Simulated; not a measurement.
# k/cubic: the cell at several levels of theory, part 3 of 3


Plane waves. The steps go on from the part before.

**4. Relaxing with PBEsol**

The cell of step 2 is the starting point.

input.yaml reads:

```yaml
crystal:
  lattice:
    - [1.7797614978, 1.027545778, 6.1693804148]
    - [-1.7797614978, 1.027545778, 6.1693804148]
    - [0.0, -2.0550915616, 6.1693804139]
  atoms:
    - { symbol: Sn, position: [0.0, 0.0, 0.0] }
    - { symbol: O, position: [0.1244832544, 0.1244832544, 0.1244832544] }
    - { symbol: O, position: [0.3758302982, 0.3758302982, 0.3758302982] }
    - { symbol: Zr, position: [0.5, 0.5, 0.5] }
    - { symbol: O, position: [0.6241697018, 0.6241697018, 0.6241697018] }
    - { symbol: O, position: [0.8755167456, 0.8755167456, 0.8755167456] }
kpoints:
  mp_grid: { grid: [8, 8, 8] }
hamiltonian:
  xc: pbesol
scf:
  occupations: { method: fermi_dirac, width: 0.02 }
relax:
  f_tol: 0.005
  cell: {}
output:
  write_density: true
  write_potential: true
  elf: true
  volumetric_format: npy
```

Started as:

```bash
$ dft run input.yaml --threads 4 --pin off --max-ram 6451MiB --backend cpu --events-out ev --progress --plain --runs-dir out
```

Output:

```text
Warning: RAYON_NUM_THREADS=4 ignored (pool sized by the plan → 4); use --threads N
basis.fft_grid_basis auto: the FFT boxes are laid along the combinations [[1, -1, 0], [0, 1, 0], [0, -1, 1]] of the cell's own vectors, 3.560, 6.503 and 3.560 Å long. The dense box has 24×45×24 points. Along the cell's own vectors, as sized, it would have 45×45×45, 3.52 times as many. Of the 12 symmetry operations that the crystal satisfies within crystal.symmetry.tolerance (time reversal apart; of a slab, those that keep its plane) the dense box along the cell's own vectors carries 12, and the one as laid loses 8 of those. basis.fft_grid_basis: typed keeps the cell's own vectors: state it where this run's energies or levels are differenced outside the engine with another run's, or held beside a run that keeps those vectors. Those combinations have planes normal to reciprocal vector 3, as the cell's own vectors have. Each planar average written beside output.write_density, output.write_potential has a row for each plane of the box: 24. The volumetric files lie along those combinations, not along the cell's own vectors: a cube or XSF file states them, and fields.json those of NumPy files.
Engine: dft, aarch64-unknown-linux-gnu
Pseudopotentials: kind: paw
Pseudopotential: Sn, paw, valence charge 14, recommended cutoff 420 eV (normal), Sn.paw
Pseudopotential: O, paw, valence charge 6, recommended cutoff 420 eV (normal), O.paw
Pseudopotential: Zr, paw, valence charge 12, recommended cutoff 420 eV (normal), Zr.paw
Functional definition: PBEsol
  exchange = pbesol_x
  correlation = pbesol_c
Crystal: 6 atoms, lattice volume = 67.695 Å³
Basis set: ecut = 420 eV, 1305 PW (Γ), FFT grids on a1−a2, a2, −a2+a3, exchange–correlation on 48×90×48 points (8 copies of the dense FFT grid, shifted against one another)
Bands: 31, of which v1, the nominal top of the filled ones, is band 25 counted from 1 (24 counted from 0)
Symmetry: 12 space group operations
Space group: R-3m (ITA 166), of the structure as read, at distance tolerance 4.1e-5 Å
k-points: 65 of 512
Non-local potential: Sn, projectors of the file, l = 0: 2, l = 1: 2, l = 2: 2, l = 3: 2
Non-local potential: O, projectors of the file, l = 0: 2, l = 1: 2, l = 2: 1
Non-local potential: Zr, projectors of the file, l = 0: 3, l = 1: 2, l = 2: 2, l = 3: 2
PAW form: soft (Blöchl's): semilocal exchange-correlation on the pseudo side does not see the compensation charge
PAW frozen core: Sn, regenerated for the run's functional, and the local potential with it (the file was generated under x = pbe(κ = 0.804, μ = 0.2195149727645171), c = pbe(β = 0.06672455060314922))
PAW frozen core: O, regenerated for the run's functional, and the local potential with it (the file was generated under x = pbe(κ = 0.804, μ = 0.2195149727645171), c = pbe(β = 0.06672455060314922))
PAW frozen core: Zr, regenerated for the run's functional, and the local potential with it (the file was generated under x = pbe(κ = 0.804, μ = 0.2195149727645171), c = pbe(β = 0.06672455060314922))
PAW one-centre angular grid: Sn, 590 points (default); XC on 64 Gauss nodes
PAW one-centre angular grid: O, 110 points (default); XC on 64 Gauss nodes
PAW one-centre angular grid: Zr, 590 points (default); XC on 64 Gauss nodes
Initial density: superposition of atomic densities (neutral atoms: chi_scale 0, normalization atom), corrected by the library's trained network
Initial wavefunctions: pseudopotential atomic-orbital guess
Functional: x = pbesol(κ = 0.804, μ = 0.12345679012345678), c = pbesol(β = 0.046)
SCF iter   1: F=—  HF=-12326.417068 eV  |F-HF|=—  |Δ(HF+E_count)|=         —  Δρ=1.61e-2  dr2=1.38e-1  ethr=1.77e-3  ⟨swp⟩=6.0  Hψ=9028  notcnv=0
preconditioner: auto → Resta (q_TF=auto, 2.594 Å⁻¹)  ε∞=4.4  [insulator: Δε(μ)=2.121 eV  Ē_g=17.053 eV  σ=0.020 eV  W_gap=1.00  n_scr=22 (ndim 8)  ℏωp=31.3 eV  f_vac=0.032  D(μ)=0.00/eV (n_scr^D=0)  ε∞_Penn≈4.4]
SCF iter   2: F=—  HF=-12326.382102 eV  |F-HF|=—  |Δ(HF+E_count)|=   3.50e-2  Δρ=3.54e-3  dr2=5.41e-3  ethr=2.75e-4  ⟨swp⟩=2.0  Hψ=3435  notcnv=0  defer=95
SCF iter   3: F=—  HF=-12326.380992 eV  |F-HF|=—  |Δ(HF+E_count)|=   1.11e-3  Δρ=1.64e-3  dr2=1.20e-3  ethr=1.08e-5  ⟨swp⟩=2.5  Hψ=3586  notcnv=0  defer=95
SCF iter   4: F=—  HF=-12326.380848 eV  |F-HF|=—  |Δ(HF+E_count)|=   1.44e-4  Δρ=6.55e-4  dr2=2.87e-4  ethr=2.40e-6  ⟨swp⟩=3.0  Hψ=3863  notcnv=0  defer=95
SCF iter   5: F=—  HF=-12326.380810 eV  |F-HF|=—  |Δ(HF+E_count)|=   3.80e-5  Δρ=2.14e-4  dr2=2.82e-5  ethr=5.75e-7  ⟨swp⟩=2.0  Hψ=2656  notcnv=0  defer=95
SCF iter   6: F=—  HF=-12326.380797 eV  |F-HF|=—  |Δ(HF+E_count)|=   1.32e-5  Δρ=6.09e-5  dr2=2.63e-6  ethr=5.65e-8  ⟨swp⟩=2.0  Hψ=2746  notcnv=0  defer=95
SCF iter   7: F=—  HF=-12326.380799 eV  |F-HF|=—  |Δ(HF+E_count)|=   2.36e-6  Δρ=1.32e-5  dr2=1.46e-7  ethr=5.25e-9  ⟨swp⟩=2.0  Hψ=2483  notcnv=0  defer=95
SCF iter   8: F=-12326.380799 eV  HF=-12326.380799 eV  |F-HF|=5.40e-9  |Δ(HF+E_count)|=   2.37e-7  Δρ=2.32e-6  dr2=3.03e-9  ethr=2.00e-10  ⟨swp⟩=9.1  Hψ=12600  notcnv=0
SCF 1 converged in 8 iterations: F = -12326.380799 eV  dr2 = 3.03e-9
relax step   1: F+E_penalty+E_count = -12326.38079912 eV  Δ(F+E_penalty+E_count) = +0.000e0 eV  max|allowed force component| = 2.973e-2 eV/Å  Δτ_max = 0.0000 Å  P = -6.912 GPa  Ω = 67.695 Å³  (8 SCF iters, dr2 threshold 1.00e-7 eV, accepted)
Crystal: 6 atoms, lattice volume = 65.235 Å³
Basis set: ecut = 420 eV, 1269 PW (Γ), FFT grids on a1−a2, a2, −a2+a3, exchange–correlation on 48×90×48 points (8 copies of the dense FFT grid, shifted against one another)
Initial density: handed on by an earlier stage of this run
Initial wavefunctions: those handed on with the density
iter 1 solved again at ethr=5.68e-5 eV; its pass at ethr=3.10e-3 eV (dr2=2.84e-2 eV) is discarded
SCF iter   1: F=—  HF=-12326.447483 eV  |F-HF|=—  |Δ(HF+E_count)|=         —  Δρ=6.38e-3  dr2=2.88e-2  ethr=5.68e-5  ⟨swp⟩=2.3  Hψ=10867  notcnv=0
preconditioner: auto → Resta (q_TF=auto, 2.610 Å⁻¹)  ε∞=4.3  [insulator: Δε(μ)=2.586 eV  Ē_g=17.413 eV  σ=0.020 eV  W_gap=1.00  n_scr=22 (ndim 8)  ℏωp=31.9 eV  f_vac=0.024  D(μ)=0.00/eV (n_scr^D=0)  ε∞_Penn≈4.3]
SCF iter   2: F=—  HF=-12326.440013 eV  |F-HF|=—  |Δ(HF+E_count)|=   7.47e-3  Δρ=1.96e-3  dr2=4.49e-3  ethr=5.68e-5  ⟨swp⟩=2.0  Hψ=3162  notcnv=0
SCF iter   3: F=—  HF=-12326.439088 eV  |F-HF|=—  |Δ(HF+E_count)|=   9.25e-4  Δρ=9.54e-4  dr2=1.01e-3  ethr=8.98e-6  ⟨swp⟩=2.0  Hψ=3012  notcnv=0
SCF iter   4: F=—  HF=-12326.438976 eV  |F-HF|=—  |Δ(HF+E_count)|=   1.11e-4  Δρ=4.18e-4  dr2=1.07e-4  ethr=2.01e-6  ⟨swp⟩=2.0  Hψ=2837  notcnv=0
SCF iter   5: F=—  HF=-12326.438977 eV  |F-HF|=—  |Δ(HF+E_count)|=   8.14e-7  Δρ=2.39e-4  dr2=3.80e-5  ethr=2.14e-7  ⟨swp⟩=2.0  Hψ=2917  notcnv=0
SCF iter   6: F=—  HF=-12326.438985 eV  |F-HF|=—  |Δ(HF+E_count)|=   7.75e-6  Δρ=4.84e-5  dr2=1.26e-6  ethr=7.60e-8  ⟨swp⟩=2.0  Hψ=2766  notcnv=0
SCF iter   7: F=-12326.438987 eV  HF=-12326.438987 eV  |F-HF|=1.95e-8  |Δ(HF+E_count)|=   1.80e-6  Δρ=9.58e-6  dr2=4.34e-8  ethr=1.20e-9  ⟨swp⟩=9.6  Hψ=14150  notcnv=0
SCF 2 converged in 7 iterations: F = -12326.438987 eV  dr2 = 4.34e-8
relax step   2: F+E_penalty+E_count = -12326.43898686 eV  Δ(F+E_penalty+E_count) = -5.819e-2 eV  max|allowed force component| = 9.381e-2 eV/Å  Δτ_max = 0.0054 Å  P = +1.322 GPa  Ω = 65.235 Å³  energy of the carried Pulay correction = +1.378e-2 eV  (7 SCF iters, dr2 threshold 6.00e-7 eV, accepted)
Crystal: 6 atoms, lattice volume = 65.603 Å³
iter 1 solved again at ethr=2.38e-6 eV; its pass at ethr=3.10e-3 eV (dr2=1.19e-3 eV) is discarded
SCF iter   1: F=—  HF=-12326.439344 eV  |F-HF|=—  |Δ(HF+E_count)|=         —  Δρ=1.11e-3  dr2=1.20e-3  ethr=2.38e-6  ⟨swp⟩=2.0  Hψ=10573  notcnv=0
preconditioner: auto → Resta (q_TF=auto, 2.608 Å⁻¹)  ε∞=4.3  [insulator: Δε(μ)=2.468 eV  Ē_g=17.386 eV  σ=0.020 eV  W_gap=1.00  n_scr=22 (ndim 8)  ℏωp=31.8 eV  f_vac=0.029  D(μ)=0.00/eV (n_scr^D=0)  ε∞_Penn≈4.3]
SCF iter   2: F=—  HF=-12326.439076 eV  |F-HF|=—  |Δ(HF+E_count)|=   2.68e-4  Δρ=4.48e-4  dr2=2.14e-4  ethr=2.38e-6  ⟨swp⟩=2.0  Hψ=2711  notcnv=0
SCF iter   3: F=—  HF=-12326.439006 eV  |F-HF|=—  |Δ(HF+E_count)|=   7.01e-5  Δρ=2.11e-4  dr2=4.63e-5  ethr=4.29e-7  ⟨swp⟩=2.2  Hψ=2906  notcnv=0
SCF iter   4: F=—  HF=-12326.438999 eV  |F-HF|=—  |Δ(HF+E_count)|=   6.73e-6  Δρ=7.56e-5  dr2=3.35e-6  ethr=9.26e-8  ⟨swp⟩=2.0  Hψ=2678  notcnv=0
SCF iter   5: F=—  HF=-12326.439000 eV  |F-HF|=—  |Δ(HF+E_count)|=   1.10e-6  Δρ=4.37e-5  dr2=1.08e-6  ethr=1.20e-9  ⟨swp⟩=9.8  Hψ=14656  notcnv=0
SCF iter   6: F=-12326.439000 eV  HF=-12326.439000 eV  |F-HF|=4.81e-8  |Δ(HF+E_count)|=   2.02e-8  Δρ=9.92e-6  dr2=6.03e-8  ethr=1.20e-9  ⟨swp⟩=9.6  Hψ=13540  notcnv=0
SCF 3 converged in 6 iterations: F = -12326.439000 eV  dr2 = 6.03e-8
relax step   3: F+E_penalty+E_count = -12326.43900040 eV  Δ(F+E_penalty+E_count) = -1.354e-5 eV  max|allowed force component| = 2.095e-2 eV/Å  Δτ_max = 0.0074 Å  P = -0.039 GPa  Ω = 65.603 Å³  energy of the carried Pulay correction = +1.169e-2 eV  (6 SCF iters, dr2 threshold 6.00e-7 eV, accepted)
[... 8 lines left out ...]
relax step   4: F+E_penalty+E_count = -12326.43912107 eV  Δ(F+E_penalty+E_count) = -1.207e-4 eV  max|allowed force component| = 4.502e-3 eV/Å  Δτ_max = 0.0009 Å  P = -0.012 GPa  Ω = 65.590 Å³  energy of the carried Pulay correction = +1.176e-2 eV  (4 SCF iters, dr2 threshold 8.08e-8 eV, accepted)
[... 9 lines left out ...]
relax step   5: F+E_penalty+E_count = -12326.43922562 eV  Δ(F+E_penalty+E_count) = -1.045e-4 eV  max|allowed force component| = 1.993e-3 eV/Å  Δτ_max = 0.0003 Å  P = +0.003 GPa  Ω = 65.577 Å³  energy of the carried Pulay correction = +1.183e-2 eV  (5 SCF iters, dr2 threshold 3.63e-8 eV, accepted)
[... 11 lines left out ...]
relax step   6: F+E_penalty+E_count = -12326.42895004 eV  Δ(F+E_penalty+E_count) = +1.028e-2 eV  max|allowed force component| = 1.354e-3 eV/Å  Δτ_max = 0.0000 Å  P = -0.241 GPa  Ω = 65.577 Å³  stress off target by 2.48e-1 GPa  SCF on the basis re-selected at this cell (its energy is not comparable with the rows above)  (7 SCF iters)
[... 9 lines left out ...]
relax step   7: F+E_penalty+E_count = -12326.42938864 eV  Δ(F+E_penalty+E_count) = -4.386e-4 eV  max|allowed force component| = 1.468e-4 eV/Å  Δτ_max = 0.0003 Å  P = -0.003 GPa  Ω = 65.510 Å³  energy of the carried Pulay correction = +3.868e-4 eV  (4 SCF iters, dr2 threshold 1.54e-7 eV, accepted)
iter 1 solved again at ethr=2.94e-8 eV; its pass at ethr=3.10e-3 eV (dr2=1.47e-5 eV) is discarded
SCF iter   1: F=—  HF=-12326.429044 eV  |F-HF|=—  |Δ(HF+E_count)|=         —  Δρ=1.59e-5  dr2=1.04e-7  ethr=2.94e-8  ⟨swp⟩=3.2  Hψ=15163  notcnv=0
preconditioner: auto → Resta (q_TF=auto, 2.608 Å⁻¹)  ε∞=4.3  [insulator: Δε(μ)=2.497 eV  Ē_g=17.385 eV  σ=0.020 eV  W_gap=1.00  n_scr=22 (ndim 8)  ℏωp=31.8 eV  f_vac=0.028  D(μ)=0.00/eV (n_scr^D=0)  ε∞_Penn≈4.3]
SCF iter   2: F=—  HF=-12326.429023 eV  |F-HF|=—  |Δ(HF+E_count)|=   2.13e-5  Δρ=8.08e-6  dr2=3.73e-8  ethr=2.08e-10  ⟨swp⟩=2.0  Hψ=3640  notcnv=0
SCF iter   3: F=—  HF=-12326.429023 eV  |F-HF|=—  |Δ(HF+E_count)|=   1.09e-8  Δρ=4.55e-6  dr2=1.46e-8  ethr=7.47e-11  ⟨swp⟩=2.4  Hψ=2687  notcnv=0
SCF iter   4: F=—  HF=-12326.429023 eV  |F-HF|=—  |Δ(HF+E_count)|=   9.06e-9  Δρ=1.18e-6  dr2=6.87e-10  ethr=2.92e-11  ⟨swp⟩=2.0  Hψ=2667  notcnv=0
SCF iter   5: F=—  HF=-12326.429023 eV  |F-HF|=—  |Δ(HF+E_count)|=  5.09e-10  Δρ=5.06e-7  dr2=9.89e-11  ethr=1.37e-12  ⟨swp⟩=2.0  Hψ=2910  notcnv=0
SCF iter   6: F=-12326.429023 eV  HF=-12326.429023 eV  |F-HF|=2.36e-11  |Δ(HF+E_count)|=  8.19e-11  Δρ=2.72e-7  dr2=3.84e-11  ethr=1.00e-12  ⟨swp⟩=6.8  Hψ=9150  notcnv=0
SCF 8 converged in 6 iterations: F = -12326.429023 eV  dr2 = 3.84e-11
relax step   8: F+E_penalty+E_count = -12326.42902288 eV  Δ(F+E_penalty+E_count) = +3.658e-4 eV  max|allowed force component| = 2.009e-4 eV/Å  Δτ_max = 0.0000 Å  P = -0.008 GPa  Ω = 65.510 Å³  stress off target by 8.34e-3 GPa  SCF on the basis re-selected at this cell (its energy is not comparable with the rows above)  (6 SCF iters)
basis re-selected at this cell: Δ(F+E_penalty+E_count) = +3.658e-4 eV, ΔP = -0.005 GPa vs the last step (what re-selecting the basis moved, of the pressure what is left beyond the Pulay correction that the steps carried, after the strain that the cell walked since its last selection, with what the two solves' SCF thresholds leave and, on support functions, any second-order correction that the steps lacked; it is no measure of the basis error at this ecutwfc). This SCF's stress stands 8.34e-3 GPa from its target on what of the cell is left free (relax.cell.stress_tol is 5.00e-2 GPa) and its largest allowed force component is 2.01e-4 eV/Å (relax.f_tol is 5.00e-3 eV/Å): within both
SCF converged after 6 iterations
Free energy (F): -12326.429023 eV
Harris-Foulkes:  -12326.429023 eV  (|F-HF|=2.36e-11)
Internal energy: -12326.429023 eV  (E = F + TS)
E sigma→0 (E₀):  -12326.429023 eV
Fermi energy:    12.979784 eV
--- Per-component energies (eV) ---
  E_band       = -73.867662
  E_kinetic    = 1227.904932
  E_local      = -2341.191690  (includes V_loc(G=0)·N_el)
  E_nonlocal   = 242.786276
  E_hartree    = 1026.911712
  E_xc         = -831.500751
  E_vxc        = -662.863079  (∫ρ·V_xc dr)
  E_paw        = -7584.248870  (= ΣΔE_a)
  E_vpaw       = -594.337384  (= ΣTr[D̂ρ^β])
  E_aug_tail   = 0.009748  (compensation charges beyond the density's cutoff)
  E_ewald      = -4067.692092
  E_core_change = 0.591712  (= ΣΔE_core)
  E_smearing   = -0.000000  (= −TS)
  E_closure    = -0.000000  (closes the sum)
  Σ components = -12326.429023   (vs F -12326.429023, Δ=0.00e0)
--- Forces (eV/Å), atoms counted from 1 ---
  atom   1  Sn    -0.00000000    -0.00000000    -0.00000000
  atom   2  O      0.00000000    -0.00000000     0.00001951
  atom   3  O     -0.00000000    -0.00000000     0.00020094
  atom   4  Zr    -0.00000000     0.00000000     0.00000000
  atom   5  O      0.00000000     0.00000000    -0.00020094
  atom   6  O      0.00000000     0.00000000    -0.00001951
  max |Σ_I F_I| component: 9.25e-18 eV/Å
--- Stress (GPa, compression-positive) ---
       -0.008343       0.000000      -0.000000
        0.000000      -0.008343      -0.000000
       -0.000000      -0.000000      -0.008101
  P = ⅓ Tr σ = -0.0083 GPa (-0.083 kbar)
--- Band table (eV; the first three rows and the last of 65) ---
  k-point 0: bands = ["-36.0855", "-14.3217", "-13.9955", "-13.9955", "-8.8789", "-8.5946", "-8.5946", "-8.4589", "-8.4589", "-7.2149", "-5.1361", "-4.9684", "-3.7975", "6.9604", "6.9604", "7.0753", "7.7069", "8.4345", "9.0506", "9.0506", "9.3465", "9.3465", "10.9791", "10.9791", "11.0847", "14.2155", "15.5747", "15.5747", "19.0166", "19.2009", "20.3983"]
  k-point 1: bands = ["-36.0793", "-14.3033", "-14.1061", "-14.0117", "-8.8381", "-8.6621", "-8.5767", "-8.4690", "-8.4586", "-7.0611", "-5.0757", "-4.8650", "-3.8744", "6.5520", "7.0946", "7.1029", "7.3803", "8.1505", "8.4499", "9.3543", "9.8354", "10.1508", "10.4448", "10.8816", "10.9997", "14.6812", "15.6651", "15.7408", "18.7885", "19.0258", "19.9965"]
  k-point 2: bands = ["-36.0645", "-14.3644", "-14.2504", "-14.0504", "-8.8704", "-8.6963", "-8.5407", "-8.4861", "-8.4500", "-6.6524", "-5.0431", "-4.6292", "-3.9633", "5.3846", "6.7582", "7.2268", "7.5779", "8.0866", "8.5735", "8.9108", "10.0200", "10.0909", "10.7545", "10.7623", "11.3123", "15.2913", "15.8566", "16.0847", "18.0394", "18.7590", "19.9043"]
  k-point 64: bands = ["-36.0854", "-14.3327", "-13.9957", "-13.9957", "-8.8679", "-8.5942", "-8.5942", "-8.4586", "-8.4586", "-6.6696", "-6.2230", "-4.4609", "-3.8090", "6.8603", "6.8603", "7.1329", "7.7716", "9.1202", "9.2425", "9.2425", "9.4405", "9.4405", "10.0908", "10.7960", "10.7960", "15.0978", "15.5301", "15.5301", "16.7257", "19.8601", "19.8601"]
--- Relaxed structure (6 steps of the walk, 6 accepted, 2 SCFs on fresh bases) ---
  F+E_penalty+E_count = -12326.42902288 eV   max|allowed force component| = 2.009e-4 eV/Å   (the final SCF, on the basis selected at the relaxed cell)
  cell:  # Å, volume = 65.5101 Å³
    - [1.7627032592234229, 1.0176971994048145, 6.086378344079425]
    - [-1.7627032592234229, 1.0176971994048145, 6.086378344079425]
    - [-1.2755906233303476e-37, -2.035394404237407, 6.086378343171853]
  atoms:
    - { symbol: Sn, position: [-2.2638630173052126e-20, -2.263863017305217e-20, -2.263863013624409e-20] }
    - { symbol: O, position: [0.12418165660729365, 0.12418165660729365, 0.12418165660729368] }
    - { symbol: O, position: [0.37575974860421313, 0.37575974860421313, 0.37575974860421313] }
    - { symbol: Zr, position: [0.49999999999999994, 0.49999999999999994, 0.49999999999999994] }
    - { symbol: O, position: [0.6242402513957865, 0.6242402513957865, 0.6242402513957866] }
    - { symbol: O, position: [0.8758183433927064, 0.8758183433927064, 0.8758183433927064] }
```

It took 20 s on 4 threads of Arm Neoverse V1, shared host; peak memory 0.48 GiB.

The steps:

```
step  energy change (meV/atom)  largest force (eV/Å)  pressure (GPa)  volume (Å³/atom)
   1                       0.0                0.0297           -6.91            11.282
   2                      -9.7                0.0938            1.32            10.873
   3                      -9.7                0.0209           -0.04            10.934
   4                      -9.7                0.0045           -0.01            10.932
   5                      -9.7                0.0020            0.00            10.930
   6                      -8.0                0.0014           -0.24            10.930
   7                      -8.1                0.0001            0.00            10.918
   8                      -8.0                0.0002           -0.01            10.918
```

Steps 6, 8 solve the same cell on a plane-wave basis chosen anew, so the energy can jump there without a move.

The table lists every geometry solved, with passes on a fresh basis, whose energies don't compare exactly with the rows above.

```
                       before   after   change
                a (Å)   3.560   3.525  -0.96 %
                c (Å)  18.508  18.259  -1.35 %
     volume (Å³/atom)  11.282  10.918  -3.23 %
shortest distance (Å)   2.198   2.178  -0.94 %
          space group    R-3m    R-3m     same
```

The maps below are laid out on this run's own conventional cell (a, b, c = 3.525, 3.525, 18.259 Å).

Density in a lattice plane of the grid's cell (edges 3.53 and 18.26 Å, at 0.000 of the third edge), which holds Sn and O and Zr.

Values in e/Å³, 12 rows by 6 columns:
```
 1.10  0.43  0.12  0.12  0.12  0.43
 0.92  0.42  0.28  0.54  0.28  0.42
 0.02  0.04  0.12  0.21  0.12  0.04
 0.92  0.42  0.29  0.47  0.29  0.42
 1.13  0.43  0.12  0.12  0.12  0.43
 2.64  3.17  0.28  0.21  0.28  3.17
 1.13  0.43  0.12  0.12  0.12  0.43
 0.92  0.42  0.29  0.47  0.29  0.42
 0.02  0.04  0.12  0.21  0.12  0.04
 0.92  0.42  0.28  0.54  0.28  0.42
 1.10  0.43  0.12  0.12  0.12  0.43
17.00  3.51  0.29  0.20  0.29  3.51
```
Columns run along the first of these edges and rows up along the second, over one cell in 6 and 12 even steps from the bottom left corner. Atoms in the plane (fractional): Sn at (0.00, 0.00), O at (1.00, 0.12), O at (0.00, 0.38), Zr at (0.00, 0.50), O at (0.00, 0.62), O at (1.00, 0.88).

ELF in the same plane.

Values, 12 rows by 6 columns:
```
0.78 0.51 0.07 0.16 0.06 0.51
0.75 0.48 0.09 0.22 0.08 0.48
0.01 0.03 0.07 0.09 0.07 0.03
0.74 0.47 0.14 0.18 0.14 0.47
0.81 0.53 0.07 0.17 0.07 0.54
0.00 0.82 0.07 0.10 0.07 0.82
0.81 0.54 0.07 0.17 0.07 0.53
0.74 0.47 0.14 0.18 0.14 0.47
0.01 0.03 0.07 0.09 0.07 0.03
0.75 0.48 0.08 0.22 0.09 0.48
0.78 0.51 0.06 0.16 0.07 0.51
0.00 0.10 0.13 0.08 0.13 0.10
```
Columns run along the first of these edges and rows up along the second, over one cell in 6 and 12 even steps from the bottom left corner. Atoms in the plane (fractional): Sn at (0.00, 0.00), O at (1.00, 0.12), O at (0.00, 0.38), Zr at (0.00, 0.50), O at (0.00, 0.62), O at (1.00, 0.88).

Both are smooth fields of the valence electrons: close to the nuclei they are not physical.

Outside the cores ELF peaks at 0.85 in the shell around O, 0.6 Å from O.

**5. Results**

What follows sums up all 3 parts.

| level | a (Å) | c (Å) | volume (Å³/atom) | space group | SCF geometries |
| --- | --- | --- | --- | --- | --- |
| PBE | 3.560 | 18.508 | 11.282 | R-3m | 15 |
| r2SCAN | 3.541 | 18.143 | 10.944 | R-3m | 7 |
| PBEsol | 3.525 | 18.259 | 10.918 | R-3m | 8 |

What this shows: From the start to the first minimum the volume moved by +23.6 %. PBEsol gives the smallest cell and PBE the largest; they differ by 3.3 % in volume, a mean of 1.1 % in length.
